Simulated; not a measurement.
# RbHfC4: a trial structure relaxed, part 2 of 3

The task: take a trial cell of RbHfC4 to zero force and stress.

DFT PBE, scalar-relativistic, plane waves, PAW. The steps go on from the part before.

## Step 3: Rough relaxation on the coarse mesh

Contents of input.yaml:

```yaml
crystal:
  lattice:
    - [0.0, 3.84183385, 3.84183385]
    - [3.84183385, 0.0, 3.84183385]
    - [3.84183385, 3.84183385, 0.0]
  atoms:
    - { symbol: Rb, position: [0.0, 0.0, 0.0] }
    - { symbol: Hf, position: [0.25, 0.25, 0.25] }
    - { symbol: C, position: [0.43663635, 0.43663635, 0.43663635] }
    - { symbol: C, position: [0.43663635, 0.43663635, 0.69009094] }
    - { symbol: C, position: [0.43663635, 0.69009094, 0.43663635] }
    - { symbol: C, position: [0.69009094, 0.43663635, 0.43663635] }
basis:
  ecutwfc: 420
kpoints:
  mp_grid: { grid: [4, 4, 4] }
hamiltonian:
  xc: pbe
scf:
  occupations: { method: gaussian, width: 0.1 }
  lower_state_search: "off"
output:
  forces: true
  stress: true
  eigenvalues: true
relax:
  adjacent_minimum: "off"
  f_tol: 0.04
  max_steps: 70
  cell: { stress_tol: 0.4 }
```

On the command line:

```console
> dft run input.yaml --threads 1 --pin off --max-ram 2048MiB --backend cpu --events-out ev --progress --plain --runs-dir out
```

Output:

```text
Warning: RAYON_NUM_THREADS=1 ignored (pool sized by the plan → 1); use --threads N
Engine: dft, aarch64-unknown-linux-gnu
Pseudopotentials: kind: paw
Pseudopotential: Rb, paw, valence charge 9, recommended cutoff 420 eV (normal), Rb.paw
Pseudopotential: Hf, paw, valence charge 26, recommended cutoff 420 eV (normal), Hf.paw
Pseudopotential: C, paw, valence charge 4, recommended cutoff 420 eV (normal), C.paw
Functional definition: PBE
  parameter kappa = 0.804
  parameter beta = 0.06672455060314922
  exchange = pbe_x(kappa = kappa, mu = beta*pi^2/3)
  correlation = pbe_c(beta = beta)
Crystal: 6 atoms, lattice volume = 113.409 Å³
Basis set: ecut = 420 eV, 2229 PW (Γ), exchange–correlation on 80×80×80 points (8 copies of the dense FFT grid, shifted against one another)
Bands: 32, of which v1, the nominal top of the filled ones, is band 26 counted from 1 (25 counted from 0)
Symmetry: 24 space group operations
Space group: F-43m (ITA 216), of the structure as read, at distance tolerance 4.8e-5 Å
k-points: 8 of 64 (time reversal used)
Non-local potential: Rb, projectors of the file, l = 0: 3, l = 1: 2, l = 2: 2
Non-local potential: Hf, projectors of the file, l = 0: 3, l = 1: 2, l = 2: 2, l = 3: 3
Non-local potential: C, projectors of the file, l = 0: 2, l = 1: 2, l = 2: 1
PAW form: soft (Blöchl's): semilocal exchange-correlation on the pseudo side does not see the compensation charge
PAW one-centre angular grid: Rb, 110 points (default); XC on 64 Gauss nodes
PAW one-centre angular grid: Hf, 590 points (default); XC on 64 Gauss nodes
PAW one-centre angular grid: C, 110 points (default); XC on 64 Gauss nodes
Initial density: superposition of atomic densities (neutral atoms: chi_scale 0, normalization atom), corrected by the library's trained network
Initial wavefunctions: pseudopotential atomic-orbital guess
Functional: x = pbe(κ = 0.804, μ = 0.2195149727645171), c = pbe(β = 0.06672455060314922)
SCF iter   1: F=—  HF=-19984.008534 eV  |F-HF|=—  |Δ(HF+E_count)|=         —  Δρ=1.52e-2  dr2=2.43e-1  ethr=1.77e-3  ⟨swp⟩=8.6  Hψ=1267  notcnv=0
preconditioner: auto → LDOS  [insulator: Δε(μ)=0.156 eV  Ē_g=12.019 eV  σ=0.100 eV  W_gap=0.51  n_scr=26 (ndim 8)  ℏωp=22.3 eV  f_vac=0.135  D(μ)=4.52/eV (n_scr^D=26)  ε∞_Penn≈4.5  β→1.0]
SCF iter   2: F=—  HF=-19983.958308 eV  |F-HF|=—  |Δ(HF+E_count)|=   5.02e-2  Δρ=5.18e-3  dr2=3.54e-2  ethr=4.76e-4  ⟨swp⟩=2.4  Hψ=532  notcnv=0  defer=7
SCF iter   3: F=—  HF=-19983.957750 eV  |F-HF|=—  |Δ(HF+E_count)|=   5.58e-4  Δρ=1.30e-3  dr2=4.01e-3  ethr=6.95e-5  ⟨swp⟩=2.0  Hψ=458  notcnv=0  defer=7
SCF iter   4: F=—  HF=-19983.958912 eV  |F-HF|=—  |Δ(HF+E_count)|=   1.16e-3  Δρ=6.97e-4  dr2=1.36e-3  ethr=7.86e-6  ⟨swp⟩=2.0  Hψ=401  notcnv=0  defer=7
SCF iter   5: F=—  HF=-19983.959063 eV  |F-HF|=—  |Δ(HF+E_count)|=   1.51e-4  Δρ=4.76e-4  dr2=4.41e-4  ethr=2.67e-6  ⟨swp⟩=2.0  Hψ=453  notcnv=0  defer=7
SCF iter   6: F=—  HF=-19983.959073 eV  |F-HF|=—  |Δ(HF+E_count)|=   9.45e-6  Δρ=3.76e-4  dr2=4.17e-4  ethr=8.64e-7  ⟨swp⟩=2.0  Hψ=443  notcnv=0  defer=7
SCF iter   7: F=—  HF=-19983.958984 eV  |F-HF|=—  |Δ(HF+E_count)|=   8.88e-5  Δρ=1.38e-4  dr2=3.31e-5  ethr=8.17e-7  ⟨swp⟩=2.0  Hψ=397  notcnv=0  defer=7
SCF iter   8: F=—  HF=-19983.958996 eV  |F-HF|=—  |Δ(HF+E_count)|=   1.19e-5  Δρ=2.63e-5  dr2=8.56e-7  ethr=6.50e-8  ⟨swp⟩=2.0  Hψ=350  notcnv=0  defer=7
SCF iter   9: F=-19983.958998 eV  HF=-19983.958998 eV  |F-HF|=1.55e-7  |Δ(HF+E_count)|=   2.04e-6  Δρ=6.40e-6  dr2=5.15e-8  ethr=1.96e-10  ⟨swp⟩=9.8  Hψ=1328  notcnv=0
SCF 1 converged in 9 iterations: F = -19983.958998 eV  dr2 = 5.15e-8
relax step   1: F+E_penalty+E_count = -19983.95899784 eV  Δ(F+E_penalty+E_count) = +0.000e0 eV  max|allowed force component| = 7.303e0 eV/Å  Δτ_max = 0.0000 Å  P = +7.961 GPa  Ω = 113.409 Å³  (9 SCF iters, dr2 threshold 1.00e-7 eV, accepted)
Crystal: 6 atoms, lattice volume = 97.781 Å³
Basis set: ecut = 420 eV, 1917 PW (Γ), exchange–correlation on 80×80×80 points (8 copies of the dense FFT grid, shifted against one another)
Initial density: handed on by an earlier stage of this run
Initial wavefunctions: those handed on with the density
iter 1 solved again at ethr=1.58e-3 eV; its pass at ethr=3.10e-3 eV (dr2=8.04e-1 eV) is discarded
SCF iter   1: F=—  HF=-19986.515481 eV  |F-HF|=—  |Δ(HF+E_count)|=         —  Δρ=2.11e-2  dr2=8.01e-1  ethr=1.58e-3  ⟨swp⟩=1.0  Hψ=1431  notcnv=0
preconditioner: auto → LDOS  [insulator: Δε(μ)=0.127 eV  Ē_g=12.415 eV  σ=0.100 eV  W_gap=0.55  n_scr=26 (ndim 8)  ℏωp=24.0 eV  f_vac=0.107  D(μ)=6.41/eV (n_scr^D=64)  ε∞_Penn≈4.8  β→1.0]
SCF iter   2: F=—  HF=-19986.339829 eV  |F-HF|=—  |Δ(HF+E_count)|=   1.76e-1  Δρ=1.01e-2  dr2=1.52e-1  ethr=1.57e-3  ⟨swp⟩=2.1  Hψ=473  notcnv=0
SCF iter   3: F=—  HF=-19986.318462 eV  |F-HF|=—  |Δ(HF+E_count)|=   2.14e-2  Δρ=5.67e-3  dr2=6.59e-2  ethr=2.99e-4  ⟨swp⟩=3.0  Hψ=535  notcnv=0  defer=10
SCF iter   4: F=—  HF=-19986.332834 eV  |F-HF|=—  |Δ(HF+E_count)|=   1.44e-2  Δρ=5.01e-3  dr2=4.99e-2  ethr=1.29e-4  ⟨swp⟩=2.0  Hψ=458  notcnv=0  defer=10
SCF iter   5: F=—  HF=-19986.306504 eV  |F-HF|=—  |Δ(HF+E_count)|=   2.63e-2  Δρ=1.51e-3  dr2=3.92e-3  ethr=9.78e-5  ⟨swp⟩=2.0  Hψ=469  notcnv=0  defer=10
SCF iter   6: F=—  HF=-19986.306777 eV  |F-HF|=—  |Δ(HF+E_count)|=   2.73e-4  Δρ=2.06e-4  dr2=6.35e-5  ethr=7.69e-6  ⟨swp⟩=2.5  Hψ=421  notcnv=0  defer=10
SCF iter   7: F=—  HF=-19986.306830 eV  |F-HF|=—  |Δ(HF+E_count)|=   5.30e-5  Δρ=7.17e-5  dr2=5.05e-6  ethr=1.25e-7  ⟨swp⟩=2.0  Hψ=443  notcnv=0  defer=10
SCF iter   8: F=-19986.306835 eV  HF=-19986.306835 eV  |F-HF|=1.67e-7  |Δ(HF+E_count)|=   4.72e-6  Δρ=1.41e-5  dr2=2.12e-7  ethr=1.18e-9  ⟨swp⟩=9.5  Hψ=1506  notcnv=0
SCF 2 converged in 8 iterations: F = -19986.306835 eV  dr2 = 2.12e-7
relax step   2: F+E_penalty+E_count = -19986.30683500 eV  Δ(F+E_penalty+E_count) = -2.348e0 eV  max|allowed force component| = 3.603e0 eV/Å  Δτ_max = 0.0855 Å  P = +9.454 GPa  Ω = 97.781 Å³  energy of the carried Pulay correction = +1.962e-2 eV  (8 SCF iters, dr2 threshold 6.00e-7 eV, accepted)
Crystal: 6 atoms, lattice volume = 97.261 Å³
iter 1 solved again at ethr=9.26e-4 eV; its pass at ethr=3.10e-3 eV (dr2=4.72e-1 eV) is discarded
SCF iter   1: F=—  HF=-19987.062904 eV  |F-HF|=—  |Δ(HF+E_count)|=         —  Δρ=1.55e-2  dr2=4.56e-1  ethr=9.26e-4  ⟨swp⟩=1.0  Hψ=1258  notcnv=0
preconditioner: auto → LDOS  [insulator: Δε(μ)=0.111 eV  Ē_g=12.312 eV  σ=0.100 eV  W_gap=0.52  n_scr=26 (ndim 8)  ℏωp=24.1 eV  f_vac=0.125  D(μ)=7.88/eV (n_scr^D=88)  ε∞_Penn≈4.8  β→1.0]
SCF iter   2: F=—  HF=-19986.954059 eV  |F-HF|=—  |Δ(HF+E_count)|=   1.09e-1  Δρ=6.34e-3  dr2=3.94e-2  ethr=8.95e-4  ⟨swp⟩=2.2  Hψ=479  notcnv=0
SCF iter   3: F=—  HF=-19986.958116 eV  |F-HF|=—  |Δ(HF+E_count)|=   4.06e-3  Δρ=3.15e-3  dr2=1.91e-2  ethr=7.73e-5  ⟨swp⟩=2.1  Hψ=463  notcnv=0  defer=3
SCF iter   4: F=—  HF=-19986.963037 eV  |F-HF|=—  |Δ(HF+E_count)|=   4.92e-3  Δρ=2.79e-3  dr2=1.53e-2  ethr=3.75e-5  ⟨swp⟩=2.0  Hψ=377  notcnv=0  defer=3
SCF iter   5: F=—  HF=-19986.956432 eV  |F-HF|=—  |Δ(HF+E_count)|=   6.61e-3  Δρ=1.06e-3  dr2=2.46e-3  ethr=3.00e-5  ⟨swp⟩=2.0  Hψ=446  notcnv=0  defer=3
SCF iter   6: F=—  HF=-19986.956100 eV  |F-HF|=—  |Δ(HF+E_count)|=   3.31e-4  Δρ=3.96e-4  dr2=4.12e-4  ethr=4.82e-6  ⟨swp⟩=2.0  Hψ=296  notcnv=0  defer=3
SCF iter   7: F=—  HF=-19986.956052 eV  |F-HF|=—  |Δ(HF+E_count)|=   4.80e-5  Δρ=1.75e-4  dr2=4.50e-5  ethr=8.08e-7  ⟨swp⟩=2.5  Hψ=435  notcnv=0  defer=3
SCF iter   8: F=—  HF=-19986.956080 eV  |F-HF|=—  |Δ(HF+E_count)|=   2.78e-5  Δρ=3.54e-5  dr2=1.55e-6  ethr=8.82e-8  ⟨swp⟩=2.0  Hψ=429  notcnv=0  defer=3
SCF iter   9: F=-19986.956081 eV  HF=-19986.956081 eV  |F-HF|=2.74e-8  |Δ(HF+E_count)|=   8.13e-7  Δρ=6.50e-6  dr2=3.69e-8  ethr=1.18e-9  ⟨swp⟩=8.6  Hψ=1249  notcnv=0
SCF 3 converged in 9 iterations: F = -19986.956081 eV  dr2 = 3.69e-8
relax step   3: F+E_penalty+E_count = -19986.95608069 eV  Δ(F+E_penalty+E_count) = -6.492e-1 eV  max|allowed force component| = 1.260e0 eV/Å  Δτ_max = 0.0429 Å  P = +4.587 GPa  Ω = 97.261 Å³  energy of the carried Pulay correction = +2.032e-2 eV  (9 SCF iters, dr2 threshold 6.00e-7 eV, accepted)
Crystal: 6 atoms, lattice volume = 99.696 Å³
iter 1 solved again at ethr=2.27e-4 eV; its pass at ethr=3.10e-3 eV (dr2=1.16e-1 eV) is discarded
SCF iter   1: F=—  HF=-19987.102478 eV  |F-HF|=—  |Δ(HF+E_count)|=         —  Δρ=7.96e-3  dr2=1.15e-1  ethr=2.27e-4  ⟨swp⟩=1.0  Hψ=1296  notcnv=0
preconditioner: auto → LDOS  [metal: Δε(μ)=0.081 eV  Ē_g=12.223 eV  σ=0.100 eV  W_gap=0.40  n_scr=26 (ndim 8)  ℏωp=23.8 eV  f_vac=0.130  D(μ)=8.79/eV (n_scr^D=112)  β→1.0]
SCF iter   2: F=—  HF=-19987.070409 eV  |F-HF|=—  |Δ(HF+E_count)|=   3.21e-2  Δρ=2.81e-3  dr2=5.81e-3  ethr=2.25e-4  ⟨swp⟩=2.0  Hψ=472  notcnv=0
SCF iter   3: F=—  HF=-19987.073523 eV  |F-HF|=—  |Δ(HF+E_count)|=   3.11e-3  Δρ=1.15e-3  dr2=2.66e-3  ethr=1.14e-5  ⟨swp⟩=2.0  Hψ=469  notcnv=0
SCF iter   4: F=—  HF=-19987.074433 eV  |F-HF|=—  |Δ(HF+E_count)|=   9.10e-4  Δρ=8.69e-4  dr2=1.17e-3  ethr=5.21e-6  ⟨swp⟩=2.0  Hψ=460  notcnv=0
SCF iter   5: F=—  HF=-19987.073720 eV  |F-HF|=—  |Δ(HF+E_count)|=   7.13e-4  Δρ=2.35e-4  dr2=7.90e-5  ethr=2.29e-6  ⟨swp⟩=2.0  Hψ=452  notcnv=0
SCF iter   6: F=—  HF=-19987.073775 eV  |F-HF|=—  |Δ(HF+E_count)|=   5.47e-5  Δρ=6.27e-5  dr2=7.03e-6  ethr=1.55e-7  ⟨swp⟩=2.0  Hψ=398  notcnv=0
SCF iter   7: F=—  HF=-19987.073776 eV  |F-HF|=—  |Δ(HF+E_count)|=   1.14e-6  Δρ=2.38e-5  dr2=1.51e-6  ethr=1.38e-8  ⟨swp⟩=3.0  Hψ=475  notcnv=0
SCF iter   8: F=—  HF=-19987.073776 eV  |F-HF|=—  |Δ(HF+E_count)|=   6.35e-9  Δρ=1.63e-5  dr2=6.83e-7  ethr=1.18e-9  ⟨swp⟩=7.6  Hψ=1091  notcnv=0
SCF iter   9: F=-19987.073776 eV  HF=-19987.073776 eV  |F-HF|=9.40e-8  |Δ(HF+E_count)|=   7.57e-8  Δρ=8.42e-6  dr2=1.45e-7  ethr=1.18e-9  ⟨swp⟩=5.0  Hψ=981  notcnv=0
SCF 4 converged in 9 iterations: F = -19987.073776 eV  dr2 = 1.45e-7
relax step   4: F+E_penalty+E_count = -19987.07377608 eV  Δ(F+E_penalty+E_count) = -1.177e-1 eV  max|allowed force component| = 2.841e-1 eV/Å  Δτ_max = 0.0173 Å  P = +0.148 GPa  Ω = 99.696 Å³  energy of the carried Pulay correction = +1.706e-2 eV  (9 SCF iters, dr2 threshold 6.00e-7 eV, accepted)
Crystal: 6 atoms, lattice volume = 98.893 Å³
iter 1 solved again at ethr=2.26e-5 eV; its pass at ethr=3.10e-3 eV (dr2=1.15e-2 eV) is discarded
SCF iter   1: F=—  HF=-19987.084784 eV  |F-HF|=—  |Δ(HF+E_count)|=         —  Δρ=2.40e-3  dr2=1.18e-2  ethr=2.26e-5  ⟨swp⟩=2.1  Hψ=1153  notcnv=0
preconditioner: auto → LDOS  [metal: Δε(μ)=0.059 eV  Ē_g=12.320 eV  σ=0.100 eV  W_gap=0.30  n_scr=26 (ndim 8)  ℏωp=23.9 eV  f_vac=0.126  D(μ)=9.20/eV (n_scr^D=112)  β→1.0]
SCF iter   2: F=—  HF=-19987.082287 eV  |F-HF|=—  |Δ(HF+E_count)|=   2.50e-3  Δρ=1.20e-3  dr2=2.10e-3  ethr=2.26e-5  ⟨swp⟩=2.0  Hψ=365  notcnv=0
SCF iter   3: F=—  HF=-19987.082177 eV  |F-HF|=—  |Δ(HF+E_count)|=   1.09e-4  Δρ=7.55e-4  dr2=1.25e-3  ethr=4.12e-6  ⟨swp⟩=2.4  Hψ=406  notcnv=0
SCF iter   4: F=—  HF=-19987.082270 eV  |F-HF|=—  |Δ(HF+E_count)|=   9.24e-5  Δρ=5.71e-4  dr2=6.18e-4  ethr=2.44e-6  ⟨swp⟩=2.0  Hψ=382  notcnv=0
SCF iter   5: F=—  HF=-19987.081948 eV  |F-HF|=—  |Δ(HF+E_count)|=   3.22e-4  Δρ=2.51e-4  dr2=7.38e-5  ethr=1.21e-6  ⟨swp⟩=2.0  Hψ=454  notcnv=0
SCF iter   6: F=—  HF=-19987.081978 eV  |F-HF|=—  |Δ(HF+E_count)|=   3.03e-5  Δρ=6.93e-5  dr2=1.14e-5  ethr=1.45e-7  ⟨swp⟩=2.0  Hψ=310  notcnv=0
SCF iter   7: F=—  HF=-19987.081981 eV  |F-HF|=—  |Δ(HF+E_count)|=   2.68e-6  Δρ=3.36e-5  dr2=1.60e-6  ethr=2.24e-8  ⟨swp⟩=2.0  Hψ=414  notcnv=0
SCF iter   8: F=-19987.081981 eV  HF=-19987.081981 eV  |F-HF|=8.75e-9  |Δ(HF+E_count)|=   8.91e-7  Δρ=7.73e-6  dr2=6.53e-8  ethr=1.18e-9  ⟨swp⟩=7.0  Hψ=1174  notcnv=0
the search or the solves at the SCF's close seem to have found levels that the self-consistency loop had missed (the run counts 1). By its estimate they hold under 1e-12 electrons; where the run keeps them, the occupations were computed again with them
SCF 5 converged in 8 iterations: F = -19987.081981 eV  dr2 = 6.53e-8
relax step   5: F+E_penalty+E_count = -19987.08198149 eV  Δ(F+E_penalty+E_count) = -8.205e-3 eV  max|allowed force component| = 3.823e-5 eV/Å  Δτ_max = 0.0089 Å  P = +0.325 GPa  Ω = 98.893 Å³  energy of the carried Pulay correction = +1.813e-2 eV  (8 SCF iters, dr2 threshold 6.00e-7 eV, accepted)
Basis set: ecut = 420 eV, 1917 PW (Γ), exchange–correlation on 72×72×72 points (8 copies of the dense FFT grid, shifted against one another)
Initial wavefunctions: pseudopotential atomic-orbital guess (no wavefunctions were taken with the density)
iter 1 solved again at ethr=1.40e-7 eV; its pass at ethr=3.10e-3 eV (dr2=7.16e-5 eV) is discarded
SCF iter   1: F=—  HF=-19987.070743 eV  |F-HF|=—  |Δ(HF+E_count)|=         —  Δρ=3.79e-4  dr2=2.14e-5  ethr=1.40e-7  ⟨swp⟩=4.0  Hψ=1954  notcnv=0
preconditioner: auto → LDOS  [metal: Δε(μ)=0.052 eV  Ē_g=12.327 eV  σ=0.100 eV  W_gap=0.27  n_scr=26 (ndim 8)  ℏωp=23.9 eV  f_vac=0.131  D(μ)=9.21/eV (n_scr^D=112)  β→1.0]
SCF iter   2: F=—  HF=-19987.070817 eV  |F-HF|=—  |Δ(HF+E_count)|=   7.40e-5  Δρ=9.62e-5  dr2=6.81e-6  ethr=4.20e-8  ⟨swp⟩=2.0  Hψ=462  notcnv=0
SCF iter   3: F=—  HF=-19987.070804 eV  |F-HF|=—  |Δ(HF+E_count)|=   1.34e-5  Δρ=4.63e-5  dr2=7.42e-7  ethr=1.33e-8  ⟨swp⟩=2.0  Hψ=462  notcnv=0
SCF iter   4: F=—  HF=-19987.070806 eV  |F-HF|=—  |Δ(HF+E_count)|=   2.50e-6  Δρ=1.03e-5  dr2=1.98e-8  ethr=1.45e-9  ⟨swp⟩=2.0  Hψ=462  notcnv=0
SCF iter   5: F=-19987.070806 eV  HF=-19987.070806 eV  |F-HF|=3.13e-10  |Δ(HF+E_count)|=   4.09e-8  Δρ=1.56e-6  dr2=1.60e-9  ethr=7.53e-12  ⟨swp⟩=6.9  Hψ=1248  notcnv=0
SCF 6 converged in 5 iterations: F = -19987.070806 eV  dr2 = 1.60e-9
relax step   6: F+E_penalty+E_count = -19987.07080631 eV  Δ(F+E_penalty+E_count) = +1.118e-2 eV  max|allowed force component| = 3.130e-3 eV/Å  Δτ_max = 0.0000 Å  P = +0.161 GPa  Ω = 98.893 Å³  stress off target by 1.61e-1 GPa  SCF on the basis re-selected at this cell (its energy is not comparable with the rows above)  (5 SCF iters)
basis re-selected at this cell: Δ(F+E_penalty+E_count) = +1.118e-2 eV, ΔP = -0.164 GPa vs the last step (what re-selecting the basis moved, of the pressure what is left beyond the Pulay correction that the steps carried, after the strain that the cell walked since its last selection, with what the two solves' SCF thresholds leave and, on support functions, any second-order correction that the steps lacked; it is no measure of the basis error at this ecutwfc). The dense FFT grid was sized anew with the basis: this SCF ran on 36×36×36 points, the steps before it on 40×40×40, so part of this shift can come from that change (see relax.cell in the input reference). This SCF's stress stands 1.61e-1 GPa from its target on what of the cell is left free (relax.cell.stress_tol is 4.00e-1 GPa) and its largest allowed force component is 3.13e-3 eV/Å (relax.f_tol is 4.00e-2 eV/Å): within both
SCF converged after 5 iterations
Free energy (F): -19987.070806 eV
Harris-Foulkes:  -19987.070806 eV  (|F-HF|=3.13e-10)
Internal energy: -19987.024769 eV  (E = F + TS)
E sigma→0 (E₀):  -19987.047787 eV
Entropy (-TS):   -0.046038 eV (-7.673 meV/atom)
Fermi energy:    10.030214 eV
--- Per-component energies (eV) ---
  E_band       = -268.897736
  E_kinetic    = 973.168422
  E_local      = -8564.709849  (includes V_loc(G=0)·N_el)
  E_nonlocal   = -963.390579
  E_hartree    = 3783.414500
  E_xc         = -622.789537
  E_vxc        = -641.103746  (∫ρ·V_xc dr)
  E_paw        = -9941.210641  (= ΣΔE_a)
  E_vpaw       = 1360.307023  (= ΣTr[D̂ρ^β])
  E_aug_tail   = 0.000026  (compensation charges beyond the density's cutoff)
  E_ewald      = -4651.507111
  E_smearing   = -0.046038  (= −TS)
  E_closure    = 0.000000  (closes the sum)
  Σ components = -19987.070806   (vs F -19987.070806, Δ=0.00e0)
--- Forces (eV/Å), atoms counted from 1 ---
  atom   1  Rb    -0.00000000     0.00000000     0.00000000
  atom   2  Hf    -0.00000000     0.00000000     0.00000000
  atom   3  C      0.00313015     0.00313015     0.00313015
  atom   4  C     -0.00313015    -0.00313015     0.00313015
  atom   5  C     -0.00313015     0.00313015    -0.00313015
  atom   6  C      0.00313015    -0.00313015    -0.00313015
  max |Σ_I F_I| component: 4.47e-16 eV/Å
--- Stress (GPa, compression-positive) ---
        0.160987       0.000000       0.000000
        0.000000       0.160987       0.000000
        0.000000       0.000000       0.160987
  P = ⅓ Tr σ = 0.1610 GPa (1.610 kbar)
--- Band table (eV; the first three rows and the last of 8) ---
  k-point 0: bands = ["-52.7882", "-21.5512", "-21.5512", "-21.5512", "-18.4860", "-10.6757", "-2.8223", "-2.8223", "-2.8223", "-2.7758", "-2.7426", "-2.7426", "-2.7426", "-2.7274", "-2.7274", "-2.7274", "0.2064", "0.2064", "0.2064", "2.2785", "6.1145", "6.1145", "6.1145", "6.2244", "6.2244", "11.3242", "11.3242", "11.3242", "12.6591", "12.6591", "13.5148", "15.8071"]
  k-point 1: bands = ["-52.7882", "-21.5571", "-21.5517", "-21.5517", "-18.4777", "-10.6688", "-2.8455", "-2.8156", "-2.8156", "-2.7691", "-2.7472", "-2.7472", "-2.7426", "-2.7117", "-2.6961", "-2.6961", "-0.1260", "0.1128", "0.1128", "2.9848", "5.7133", "6.0414", "6.0414", "6.7094", "6.7094", "10.7881", "10.7881", "11.1386", "12.3704", "12.3704", "13.9203", "14.9731"]
  k-point 2: bands = ["-52.7882", "-21.5630", "-21.5522", "-21.5522", "-18.4696", "-10.6607", "-2.8573", "-2.8100", "-2.8100", "-2.7597", "-2.7449", "-2.7449", "-2.7429", "-2.7425", "-2.6707", "-2.6707", "-0.2849", "0.0255", "0.0255", "3.5984", "5.3387", "6.0492", "6.0492", "7.1744", "7.1744", "10.2124", "10.2124", "11.0762", "12.2041", "12.2041", "12.9233", "15.9011"]
  k-point 7: bands = ["-52.7882", "-21.5627", "-21.5558", "-21.5535", "-18.4644", "-10.6468", "-3.0224", "-2.8881", "-2.8039", "-2.7912", "-2.7495", "-2.7455", "-2.7450", "-2.7283", "-2.7237", "-2.6637", "0.0583", "0.1167", "0.2149", "3.6556", "5.1625", "5.7992", "5.8632", "6.9315", "7.4377", "9.7285", "9.9786", "11.4020", "12.3756", "12.8158", "13.8155", "14.8203"]
--- Relaxed structure (5 steps of the walk, 5 accepted, 1 SCFs on fresh bases) ---
  F+E_penalty+E_count = -19987.07080631 eV   max|allowed force component| = 3.130e-3 eV/Å   (the final SCF, on the basis selected at the relaxed cell)
  cell:  # Å, volume = 98.8930 Å³
    - [-2.7769777579280963e-33, 3.6703866901081286, 3.6703866901081286]
    - [3.6703866901081286, -1.0012406044639835e-32, 3.6703866901081286]
    - [3.6703866901081286, 3.6703866901081286, -6.980659685066958e-33]
  atoms:
    - { symbol: Rb, position: [1.8409647367508733e-17, 1.9086950269081413e-17, 1.799574003876985e-17] }
    - { symbol: Hf, position: [0.25, 0.25, 0.25] }
    - { symbol: C, position: [0.42502806030388596, 0.42502806030388596, 0.42502806030388596] }
    - { symbol: C, position: [0.42502806030388596, 0.42502806030388596, 0.7249158190883426] }
    - { symbol: C, position: [0.42502806030388596, 0.7249158190883426, 0.42502806030388596] }
    - { symbol: C, position: [0.7249158190883426, 0.42502806030388596, 0.42502806030388596] }
```

Wall time 23 s (1 thread of Arm Neoverse V1, shared host); peak memory 0.36 GiB.

Step by step:

```csv
step,energy from step 1 (eV/cell),largest force component (eV/Å),pressure (GPa),volume (Å³)
1,0.0000,7.3033,7.96,113.41
2,-2.3478,3.6030,9.45,97.78
3,-2.9971,1.2596,4.59,97.26
4,-3.1148,0.2841,0.15,99.70
5,-3.1230,0.0000,0.32,98.89
6,-3.1118,0.0031,0.16,98.89
```

Step 1 is the start. Step 6 repeats the geometry before it on a plane-wave basis chosen anew for that cell, so its energy need not be comparable with the rows above.

Lengths and angles in the start's conventional setting:

|  | before | after | change |
| --- | --- | --- | --- |
| a (Å) | 7.684 | 7.341 | -4.5 % |
| b (Å) | 7.684 | 7.341 | -4.5 % |
| c (Å) | 7.684 | 7.341 | -4.5 % |
| volume (Å³/atom) | 18.90 | 16.48 | -12.8 % |
| shortest distance (Å) | 1.377 | 1.557 | +13.0 % |
| space group (0.01 Å) | F-43m | F-43m | same |

Forces and stress were held to the start's 24 operations: a distortion of lower symmetry was not tested.

(Part 2 of 3 ends here.)
